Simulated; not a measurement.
**CH4Si: interaction energy of a dimer with the counterpoise correction**

Aim: the interaction energy of a dimer with the counterpoise correction, for CH4Si, run from a script. SMILES: C=[SiH2].

Program: an electronic-structure code through its Python package. Level of theory: MP2/cc-pVDZ. These are calculated values, not measurements.

## 1. The structure

Bond lengths: C1–Si2 1.748 Å, C1–H3 1.077 Å, C1–H4 1.077 Å, Si2–H5 1.458 Å, Si2–H6 1.458 Å. Angles: C1–Si2–H5 124.5°, C1–Si2–H6 124.6°, H5–Si2–H6 110.9°, Si2–C1–H3 122.4°, Si2–C1–H4 122.5°, H3–C1–H4 115.0°.

No structure file is read: the coordinates are typed or built in the script.

## 2. Script

Contents of ch4si.py:

```python
# -*- coding: utf-8 -*-
'''Interaction energy of two CH4Si molecules, with the counterpoise correction.'''

import dft as az

BASIS = 'cc-pVDZ'
LEVEL = 'MP2'

FIRST = [
    ('C', (-0.7387, -0.5472, -0.2651)),
    ('Si', (0.6113, 0.4518, 0.2183)),
    ('H', (-1.4085, -0.9966, 0.4481)),
    ('H', (-0.9629, -0.7582, -1.2967)),
    ('H', (0.953, 0.766, 1.6007)),
    ('H', (1.5459, 1.0842, -0.7053)),
]
SECOND = [
    ('C', (-2.5621, 1.7174, 3.5431)),
    ('Si', (-3.3371, 0.814, 2.2637)),
    ('H', (-1.8889, 1.2589, 4.2473)),
    ('H', (-2.7212, 2.7727, 3.6854)),
    ('H', (-3.1516, -0.6137, 2.0313)),
    ('H', (-4.2542, 1.3856, 1.2846)),
]

def energy(atoms, ghosts=()):
    molecule = az.Crystal.molecule()
    for symbol, xyz in atoms:
        molecule = molecule.atom(symbol, xyz)
    calc = (
        molecule.calculation()
        .basis(gaussian=BASIS)
        .correlation(LEVEL)
    )
    deck = calc.input()
    if ghosts:
        deck = deck.set(az.key.basis.gaussian.ghost_atoms, [{'symbol': s, 'position_ang': list(xyz)} for s, xyz in ghosts])
    return az.Session.from_dict(deck).plan().execute().report['free_energy_ev']


def main():
    # monomers in their own basis and in the basis of the dimer
    both = energy(FIRST + SECOND)
    alone = energy(FIRST) + energy(SECOND)
    ghosted = energy(FIRST, SECOND) + energy(SECOND, FIRST)
    print(f'dimer {both:.6f} eV')
    print(f'interaction, uncorrected   {96.485332 * (both - alone):8.3f} kJ/mol')
    print(f'interaction, counterpoise  {96.485332 * (both - ghosted):8.3f} kJ/mol')
    print(f'basis-set superposition    {96.485332 * (alone - ghosted):8.3f} kJ/mol')


if __name__ == '__main__':
    main()
```

## 3. The input behind the calls

The package turns the script's settings into the engine's input (first run):

```yaml
crystal:
  periodic: [false, false, false]
  atoms:
    - { symbol: C, position_ang: [-0.7387, -0.5472, -0.2651] }
    - { symbol: Si, position_ang: [0.6113, 0.4518, 0.2183] }
    - { symbol: H, position_ang: [-1.4085, -0.9966, 0.4481] }
    - { symbol: H, position_ang: [-0.9629, -0.7582, -1.2967] }
    - { symbol: H, position_ang: [0.953, 0.766, 1.6007] }
    - { symbol: H, position_ang: [1.5459, 1.0842, -0.7053] }
    - { symbol: C, position_ang: [-2.5621, 1.7174, 3.5431] }
    - { symbol: Si, position_ang: [-3.3371, 0.814, 2.2637] }
    - { symbol: H, position_ang: [-1.8889, 1.2589, 4.2473] }
    - { symbol: H, position_ang: [-2.7212, 2.7727, 3.6854] }
    - { symbol: H, position_ang: [-3.1516, -0.6137, 2.0313] }
    - { symbol: H, position_ang: [-4.2542, 1.3856, 1.2846] }
basis:
  gaussian:
    orbitals: cc-pVDZ
correlation:
  method: mp2
```

## 4. The run

On the command line:

```sh
python ch4si.py
```

The program printed:

```text
dimer -17921.491226 eV
interaction, uncorrected     -3.517 kJ/mol
interaction, counterpoise    -0.376 kJ/mol
basis-set superposition       3.141 kJ/mol
```

Wall time 7.3 s (1 thread of Arm Neoverse V1, shared host); peak memory 0.24 GiB.

## 5. What changed from run to run

The engine's inputs for some of the other runs:

Run 2, against run 1:

```diff
@@ -10,6 +9,0 @@
-    - { symbol: C, position_ang: [-2.5621, 1.7174, 3.5431] }
-    - { symbol: Si, position_ang: [-3.3371, 0.814, 2.2637] }
-    - { symbol: H, position_ang: [-1.8889, 1.2589, 4.2473] }
-    - { symbol: H, position_ang: [-2.7212, 2.7727, 3.6854] }
-    - { symbol: H, position_ang: [-3.1516, -0.6137, 2.0313] }
-    - { symbol: H, position_ang: [-4.2542, 1.3856, 1.2846] }
```

Run 3, against run 1:

```diff
@@ -4,6 +3,0 @@
-    - { symbol: C, position_ang: [-0.7387, -0.5472, -0.2651] }
-    - { symbol: Si, position_ang: [0.6113, 0.4518, 0.2183] }
-    - { symbol: H, position_ang: [-1.4085, -0.9966, 0.4481] }
-    - { symbol: H, position_ang: [-0.9629, -0.7582, -1.2967] }
-    - { symbol: H, position_ang: [0.953, 0.766, 1.6007] }
-    - { symbol: H, position_ang: [1.5459, 1.0842, -0.7053] }
```

Run 4, against run 1:

```diff
@@ -10,6 +9,0 @@
-    - { symbol: C, position_ang: [-2.5621, 1.7174, 3.5431] }
-    - { symbol: Si, position_ang: [-3.3371, 0.814, 2.2637] }
-    - { symbol: H, position_ang: [-1.8889, 1.2589, 4.2473] }
-    - { symbol: H, position_ang: [-2.7212, 2.7727, 3.6854] }
-    - { symbol: H, position_ang: [-3.1516, -0.6137, 2.0313] }
-    - { symbol: H, position_ang: [-4.2542, 1.3856, 1.2846] }
@@ -18,0 +13,7 @@
+    ghost_atoms:
+      - { symbol: C, position_ang: [-2.5621, 1.7174, 3.5431] }
+      - { symbol: Si, position_ang: [-3.3371, 0.814, 2.2637] }
+      - { symbol: H, position_ang: [-1.8889, 1.2589, 4.2473] }
+      - { symbol: H, position_ang: [-2.7212, 2.7727, 3.6854] }
+      - { symbol: H, position_ang: [-3.1516, -0.6137, 2.0313] }
+      - { symbol: H, position_ang: [-4.2542, 1.3856, 1.2846] }
```

Lines on the test bed's own set-up are left out of the output.

A comment line of the script is reworded here; the code is as run.

## 6. Run by run

From the records of these 5 runs:

```tsv
run	system	ghost atoms	energy (eV)	iterations in all	CPU time (s)
1	C2H8Si2	not set	-17921.4912	24	2.3
2	CH4Si	not set	-8960.7273	15	0.3
3	CH4Si	not set	-8960.7275	15	0.31
4	CH4Si	a list of 6	-8960.7463	15	1.2
5	CH4Si	a list of 6	-8960.7410	15	1.2
```

Totals carry meaning only in balanced differences at one level of theory.

## 7. Results

```
                        quantity          value
 interaction energy, uncorrected  -3.517 kJ/mol
interaction energy, counterpoise  -0.376 kJ/mol
                   runs compared              5
```

**Reading.** The counterpoise correction takes away 89 % of the apparent binding. Uncorrected it is -3.517 kJ/mol, with the counterpoise correction -0.376 kJ/mol; the difference, 3.14 kJ/mol, is the superposition error. The dimer is a generated trial pose of unrelaxed monomers, not a minimum, so the figure is no binding energy, and the basis set is small.
